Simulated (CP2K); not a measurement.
# AlNH3OF (SMILES [NH2][Al]([OH])[F]) at RI-MP2/ccGRB-D (density fitting, core potential, ngrids 4, wfc cutoff 200 Ry)

Aim: the energy change on altering one bond length of AlNH3OF at RI-MP2/ccGRB-D (density fitting, core potential, ngrids 4, wfc cutoff 200 Ry), from 2 runs. 

Program for the calculation: CP2K 2026.2.

2 further runs of the same task are left out: 1 that didn't finish, 1 set aside as unsound or not needed.

### 1 The system as given

AlNH3OF: 7 atoms, total charge 0, spin state singlet. As SMILES, `[NH2][Al]([OH])[F]`. The coordinates come from a PBE0-D4/def2-TZVP relaxation. This is one conformer, not always the lowest.

Bond lengths: N1–Al2 1.755 Å, Al2–O3 1.685 Å, Al2–F4 1.644 Å, N1–H5 1.006 Å, N1–H6 1.006 Å, O3–H7 0.954 Å. Angles: N1–Al2–O3 124.9°, N1–Al2–F4 118.1°, O3–Al2–F4 117.0°, Al2–N1–H5 123.7°, Al2–N1–H6 125.7°, Al2–O3–H7 124.9°, H5–N1–H6 110.6°.

### 2 The energy at RI-MP2/ccGRB-D (density fitting, core potential, ngrids 4, wfc cutoff 200 Ry)

The input, qs.inp:

```
&FORCE_EVAL
 METHOD Quickstep
 &DFT
  BASIS_SET_FILE_NAME BASIS_ccGRB_UZH
  POTENTIAL_FILE_NAME POTENTIAL_UZH
  AUTO_BASIS RI_AUX MEDIUM
  CHARGE 0
  MULTIPLICITY 1
  &QS
   METHOD GPW
   EPS_DEFAULT 1.0E-10
  &END QS
  &MGRID
   CUTOFF 500
   REL_CUTOFF 60
   NGRIDS 4
  &END MGRID
  &POISSON
   PERIODIC NONE
   POISSON_SOLVER WAVELET
  &END POISSON
  &SCF
   SCF_GUESS ATOMIC
   EPS_SCF 1.0E-07
   MAX_SCF 80
   ADDED_MOS 3
   &DIAGONALIZATION
    ALGORITHM STANDARD
   &END DIAGONALIZATION
   &MIXING
    METHOD DIRECT_P_MIXING
    ALPHA 0.4
   &END MIXING
  &END SCF
  &XC
   &XC_FUNCTIONAL NONE
   &END XC_FUNCTIONAL
   &HF
    FRACTION 1
    &SCREENING
     EPS_SCHWARZ 1.0E-09
     SCREEN_ON_INITIAL_P F
    &END SCREENING
    &INTERACTION_POTENTIAL
     POTENTIAL_TYPE COULOMB
    &END INTERACTION_POTENTIAL
    &MEMORY
     MAX_MEMORY 1050
    &END MEMORY
   &END HF
   &WF_CORRELATION
    &RI_MP2
    &END RI_MP2
    MEMORY 900
    &INTEGRALS
     ERI_METHOD GPW
     &WFC_GPW
      CUTOFF 200
      REL_CUTOFF 35
     &END WFC_GPW
    &END INTEGRALS
   &END WF_CORRELATION
  &END XC
  &PRINT
   &MOMENTS
    PERIODIC F
    REFERENCE COM
    MAX_MOMENT 1
   &END MOMENTS
   &MO ON
    ENERGIES T
    OCCUPATION_NUMBERS T
    NDIGITS 6
    &EACH
     QS_SCF 0
    &END EACH
    ADD_LAST NUMERIC
   &END MO
   &HIRSHFELD OFF
   &END HIRSHFELD
  &END PRINT
 &END DFT
 &SUBSYS
  &CELL
   ABC [angstrom] 10.6 10.6 10.6
   PERIODIC NONE
  &END CELL
  &COORD
   N     -0.569800     0.926800    -0.530800
   Al    -0.133300    -0.630000     0.151800
   O      1.368400    -1.004200     0.819000
   F     -1.265600    -1.822100     0.146500
   H     -1.473200     1.130200    -0.925100
   H      0.029600     1.732300    -0.586700
   H      2.105200    -0.401000     0.879500
  &END COORD
  &TOPOLOGY
   &CENTER_COORDINATES
   &END CENTER_COORDINATES
  &END TOPOLOGY
  &KIND N
   BASIS_SET ccGRB-D-q5
   POTENTIAL GTH-PBE0-q5
  &END KIND
  &KIND Al
   BASIS_SET ccGRB-D-q3
   POTENTIAL GTH-PBE0-q3
  &END KIND
  &KIND O
   BASIS_SET ccGRB-D-q6
   POTENTIAL GTH-PBE0-q6
  &END KIND
  &KIND F
   BASIS_SET ccGRB-D-q7
   POTENTIAL GTH-PBE0-q7
  &END KIND
  &KIND H
   BASIS_SET ccGRB-D-q1
   POTENTIAL GTH-PBE0-q1
  &END KIND
 &END SUBSYS
&END FORCE_EVAL
&GLOBAL
 PROJECT_NAME qs
 RUN_TYPE ENERGY
 PRINT_LEVEL MEDIUM
&END GLOBAL
```

Started as:

```sh
$ OMP_NUM_THREADS=1 cp2k.psmp -i qs.inp > qs.out 2>&1
```

What it wrote:

```text
CP2K| version string:                                       CP2K version 2026.2
 CP2K| Input file name                                                    qs.inp

 GLOBAL| Basis set file name                                     BASIS_ccGRB_UZH
 GLOBAL| Potential file name                                       POTENTIAL_UZH
 GLOBAL| Coordinate file name                                      __STD_INPUT__
 GLOBAL| Method name                                                        CP2K
 GLOBAL| Project name                                                         qs
 GLOBAL| Run type                                                         ENERGY
 GLOBAL| FFT library                                                       FFTW3
 GLOBAL| Diagonalization library                                       ScaLAPACK
 GLOBAL| Global print level                                               MEDIUM
 GLOBAL| Total number of message passing processes                             1
 GLOBAL| Number of threads for this process                                    1
 GLOBAL| CPU model name                          AMD EPYC 7R43 64-Core Processor

 CELL| Volume [angstrom^3]:                                          1191.016000
 CELL| Vector a [angstrom]:      10.600     0.000     0.000   |a| =    10.600000
 CELL| Vector b [angstrom]:       0.000    10.600     0.000   |b| =    10.600000
 CELL| Vector c [angstrom]:       0.000     0.000    10.600   |c| =    10.600000
 CELL| Angle (b,c), alpha [degree]:                                    90.000000
 CELL| Angle (a,c), beta  [degree]:                                    90.000000
 CELL| Angle (a,b), gamma [degree]:                                    90.000000
 CELL| Numerically orthorhombic:                                             YES
 CELL| Periodicity                                                          NONE

 GENERATE|  Preliminary Number of Bonds generated:                             0
 GENERATE|  Achieved consistency in connectivity generation.

 DFT| Spin restricted Kohn-Sham (RKS) calculation                            RKS
 DFT| Multiplicity                                                             1
 DFT| Number of spin states                                                    1
 DFT| Charge                                                                   0
 DFT| Self-interaction correction (SIC)                                       NO
 DFT| Cutoffs: density                                              1.000000E-10
 DFT|          gradient                                             1.000000E-10
 DFT|          tau                                                  1.000000E-10
 DFT|          cutoff_smoothing_range                               0.000000E+00
 DFT| XC density smoothing                                                  NONE
 DFT| XC derivatives                                                          PW

 FUNCTIONAL| NO EXCHANGE-CORRELATION FUNCTIONAL USED.

 QS| Method:                                                                 GPW
 QS| Density plane wave grid type                        NON-SPHERICAL FULLSPACE
 QS| Number of grid levels:                                                    4
 QS| Density cutoff [a.u.]:                                                250.0
 QS| Multi grid cutoff [a.u.]: 1) grid level                               250.0
 QS|                           2) grid level                                83.3
 QS|                           3) grid level                                27.8
 QS|                           4) grid level                                 9.3
 QS| Grid level progression factor:                                          3.0
 QS| Relative density cutoff [a.u.]:                                        30.0
 QS| Interaction thresholds: eps_pgf_orb:                                1.0E-05
 QS|                         eps_filter_matrix:                          0.0E+00
 QS|                         eps_core_charge:                            1.0E-12
 QS|                         eps_rho_gspace:                             1.0E-10
 QS|                         eps_rho_rspace:                             1.0E-10
 QS|                         eps_gvg_rspace:                             1.0E-05
 QS|                         eps_ppl:                                    1.0E-02
 QS|                         eps_ppnl:                                   1.0E-07

 ATOMIC KIND INFORMATION

  1. Atomic kind: N                                     Number of atoms:       1

     Orbital Basis Set                                                ccGRB-D-q5

       Number of orbital shell sets:                                           2
       Number of orbital shells:                                               5
       Number of primitive Cartesian functions:                                5
       Number of Cartesian basis functions:                                   14
       Number of spherical basis functions:                                   13
       Norm type:                                                              2

     RI Auxiliary Basis Set                                  N-RI-AUX-ccGRB-D-q5

       Number of orbital shell sets:                                           2
       Number of orbital shells:                                              20
       Number of primitive Cartesian functions:                                8
       Number of Cartesian basis functions:                                   71
       Number of spherical basis functions:                                   62
       Norm type:                                                              2

[... 214 lines left out ...]
  Step     Update method      Time    Convergence         Total energy    Change
[... 21 lines left out ...]
  *** SCF run converged in    18 steps ***
[... 8 lines left out ...]
  Core Hamiltonian energy:                                     40.35152571882846
  Hartree energy:                                              59.60956835783146
  Exchange-correlation energy:                                  0.00000000000000
  Hartree-Fock Exchange energy:                               -11.81967706793844
[... 1 line left out ...]
  Total energy:                                               -53.16682900171318
[... 32 lines left out ...]
  Dipoles are based on the traditional operator.
  Dipole moment [Debye]
[... 10 lines left out ...]
 *** WARNING in pw/ps_wavelet_methods.F:234 :: Density non-zero on the ***
[... 2 lines left out ...]
 *** WARNING in pw/ps_wavelet_methods.F:234 :: Density non-zero on the ***
[... 2 lines left out ...]
 *** WARNING in pw/ps_wavelet_methods.F:234 :: Density non-zero on the ***
[... 2 lines left out ...]
 *** WARNING in pw/ps_wavelet_methods.F:234 :: Density non-zero on the ***
[... 2 lines left out ...]
 *** WARNING in pw/ps_wavelet_methods.F:234 :: Density non-zero on the ***
[... 2 lines left out ...]
 *** WARNING in pw/ps_wavelet_methods.F:234 :: Density non-zero on the ***
[... 2 lines left out ...]
 *** WARNING in pw/ps_wavelet_methods.F:234 :: Density non-zero on the ***
[... 2 lines left out ...]
 *** WARNING in pw/ps_wavelet_methods.F:234 :: Density non-zero on the ***
[... 2 lines left out ...]
 *** WARNING in pw/ps_wavelet_methods.F:234 :: Density non-zero on the ***
[... 2 lines left out ...]
 *** WARNING in pw/ps_wavelet_methods.F:234 :: Density non-zero on the ***
[... 2 lines left out ...]
 *** WARNING in pw/ps_wavelet_methods.F:234 :: Density non-zero on the ***
[... 2 lines left out ...]
 *** WARNING in pw/ps_wavelet_methods.F:234 :: Density non-zero on the ***
[... 2 lines left out ...]
 *** WARNING in pw/ps_wavelet_methods.F:234 :: Density non-zero on the ***
[... 2 lines left out ...]
 *** WARNING in pw/ps_wavelet_methods.F:234 :: Density non-zero on the ***
[... 2 lines left out ...]
 *** WARNING in pw/ps_wavelet_methods.F:234 :: Density non-zero on the ***
[... 2 lines left out ...]
 *** WARNING in pw/ps_wavelet_methods.F:234 :: Density non-zero on the ***
[... 2 lines left out ...]
 *** WARNING in pw/ps_wavelet_methods.F:234 :: Density non-zero on the ***
[... 12 lines left out ...]
 *** WARNING in pw/ps_wavelet_methods.F:234 :: Density non-zero on the ***
[... 2 lines left out ...]
 *** WARNING in pw/ps_wavelet_methods.F:234 :: Density non-zero on the ***
[... 2 lines left out ...]
 *** WARNING in pw/ps_wavelet_methods.F:234 :: Density non-zero on the ***
[... 2 lines left out ...]
 *** WARNING in pw/ps_wavelet_methods.F:234 :: Density non-zero on the ***
[... 2 lines left out ...]
 *** WARNING in pw/ps_wavelet_methods.F:234 :: Density non-zero on the ***
 *** edges of the unit cell: wrong results in WAVELET solver           ***

 *** WARNING in pw/ps_wavelet_methods.F:234 :: Density non-zero on the ***
 *** edges of the unit cell: wrong results in WAVELET solver           ***

 *** WARNING in pw/ps_wavelet_methods.F:234 :: Density non-zero on the ***
 *** edges of the unit cell: wrong results in WAVELET solver           ***

 *** WARNING in pw/ps_wavelet_methods.F:234 :: Density non-zero on the ***
 *** edges of the unit cell: wrong results in WAVELET solver           ***

 *** WARNING in pw/ps_wavelet_methods.F:234 :: Density non-zero on the ***
 *** edges of the unit cell: wrong results in WAVELET solver           ***

 *** WARNING in pw/ps_wavelet_methods.F:234 :: Density non-zero on the ***
 *** edges of the unit cell: wrong results in WAVELET solver           ***

 *** WARNING in pw/ps_wavelet_methods.F:234 :: Density non-zero on the ***
 *** edges of the unit cell: wrong results in WAVELET solver           ***

 *** WARNING in pw/ps_wavelet_methods.F:234 :: Density non-zero on the ***
 *** edges of the unit cell: wrong results in WAVELET solver           ***

 *** WARNING in pw/ps_wavelet_methods.F:234 :: Density non-zero on the ***
 *** edges of the unit cell: wrong results in WAVELET solver           ***

 *** WARNING in pw/ps_wavelet_methods.F:234 :: Density non-zero on the ***
 *** edges of the unit cell: wrong results in WAVELET solver           ***

 *** WARNING in pw/ps_wavelet_methods.F:234 :: Density non-zero on the ***
 *** edges of the unit cell: wrong results in WAVELET solver           ***

 *** WARNING in pw/ps_wavelet_methods.F:234 :: Density non-zero on the ***
 *** edges of the unit cell: wrong results in WAVELET solver           ***

 *** WARNING in pw/ps_wavelet_methods.F:234 :: Density non-zero on the ***
 *** edges of the unit cell: wrong results in WAVELET solver           ***

 *** WARNING in pw/ps_wavelet_methods.F:234 :: Density non-zero on the ***
 *** edges of the unit cell: wrong results in WAVELET solver           ***

 *** WARNING in pw/ps_wavelet_methods.F:234 :: Density non-zero on the ***
 *** edges of the unit cell: wrong results in WAVELET solver           ***

 *** WARNING in pw/ps_wavelet_methods.F:234 :: Density non-zero on the ***
 *** edges of the unit cell: wrong results in WAVELET solver           ***

 *** WARNING in pw/ps_wavelet_methods.F:234 :: Density non-zero on the ***
 *** edges of the unit cell: wrong results in WAVELET solver           ***

 *** WARNING in pw/ps_wavelet_methods.F:234 :: Density non-zero on the ***
 *** edges of the unit cell: wrong results in WAVELET solver           ***

 *** WARNING in pw/ps_wavelet_methods.F:234 :: Density non-zero on the ***
 *** edges of the unit cell: wrong results in WAVELET solver           ***

 *** WARNING in pw/ps_wavelet_methods.F:234 :: Density non-zero on the ***
 *** edges of the unit cell: wrong results in WAVELET solver           ***

  RI_INFO| Minimum available memory per MPI process:                  900.00 MiB
  RI_INFO| Minimum required memory per MPI process:                     4.12 MiB
  RI_INFO| Group size for integral replication:                                1
 Start loop run
  RI_INFO| Block size:                                                         3
  RI_INFO| Percentage of ij pairs communicated with block size 1:           42.3
  Percentage of finished loop:     10                   . Minutes left:  7.2970E-04
  Percentage of finished loop:     20                   . Minutes left:  4.7318E-04
  Percentage of finished loop:     30                   . Minutes left:  2.9000E-04
  Percentage of finished loop:     40                   . Minutes left:  1.9803E-04
  Percentage of finished loop:     50                   . Minutes left:  1.5237E-04
  Percentage of finished loop:     60                   . Minutes left:  1.0756E-04
  Percentage of finished loop:     70                   . Minutes left:  7.3233E-05
  Percentage of finished loop:     80                   . Minutes left:  4.5129E-05
  Percentage of finished loop:     90                   . Minutes left:  2.1252E-05
  Percentage of finished loop:    100                   . Minutes left:  5.1017E-06

  Total MP2 Time=                                                     205.190895
  MP2 Coulomb Energy =                                         -0.42769294250170
  MP2 Exchange Energy =                                         0.27530622149583
  MP2 Energy SO component (singlet) =                          -0.42769294250170
  MP2 Energy SS component (triplet) =                          -0.15238672100587
  Scaling factor SO                 =                           1.00000000000000
  Scaling factor SS                 =                           1.00000000000000
  Second order perturbation energy  =                          -0.58007966350758

 ENERGY| Total FORCE_EVAL ( QS ) energy [hartree]            -53.746908665220751

 MEMORY| Estimated peak process memory [MiB]                                1039

 -------------------------------------------------------------------------------
 ----                             MULTIGRID INFO                            ----
 -------------------------------------------------------------------------------
 count for grid        1:          12514          cutoff [a.u.]          250.00
 count for grid        2:           8429          cutoff [a.u.]           83.33
 count for grid        3:           4628          cutoff [a.u.]           27.78
 count for grid        4:           1310          cutoff [a.u.]            9.26
 total gridlevel count  :          26881

 -------------------------------------------------------------------------------
 -                                                                             -
 -                                T I M I N G                                  -
 -                                                                             -
 -------------------------------------------------------------------------------
 SUBROUTINE                       CALLS  ASD         SELF TIME        TOTAL TIME
                                MAXIMUM       AVERAGE  MAXIMUM  AVERAGE  MAXIMUM
 CP2K                                 1  1.0    0.144    0.144  241.300  241.300
 qs_energies                          1  2.0    0.000    0.000  240.191  240.191
 mp2_main                             1  3.0    0.000    0.000  205.193  205.193
 mp2_gpw_main                         1  4.0    0.000    0.000  205.191  205.191
 mp2_ri_gpw_compute_in                1  5.0    0.000    0.000  205.176  205.176
 fft_wrap_pw1pw2                   7112 10.6    0.116    0.116  151.219  151.219
 fft_wrap_pw1pw2_100               3446 11.7    1.423    1.423  127.088  127.088
 pw_poisson_solve                   592 10.4    9.286    9.286  124.987  124.987
 calc_potential_gpw                 574  9.5    0.005    0.005  121.571  121.571
 mp2_ri_gpw_compute_in_loop           1  6.0    0.002    0.002  105.701  105.701
 mp2_eri_3c_integrate_gpw           287  7.0    0.004    0.004  105.073  105.073
 get_2c_integrals                     1  6.0    0.000    0.000   99.473   99.473
 compute_2c_integrals                 1  7.0    0.000    0.000   99.471   99.471
 compute_2c_integrals_loop_lm         1  8.0    0.000    0.000   99.471   99.471
 mp2_eri_2c_integrate_gpw             1  9.0    0.298    0.298   99.471   99.471
 -------------------------------------------------------------------------------

 -------------------------------------------------------------------------------
```

Run time: 4 min. Hardware: 1 thread of AMD EPYC 7R43 (Zen 3), shared host; peak memory 1.1 GiB.

[end of part 1 of 2]
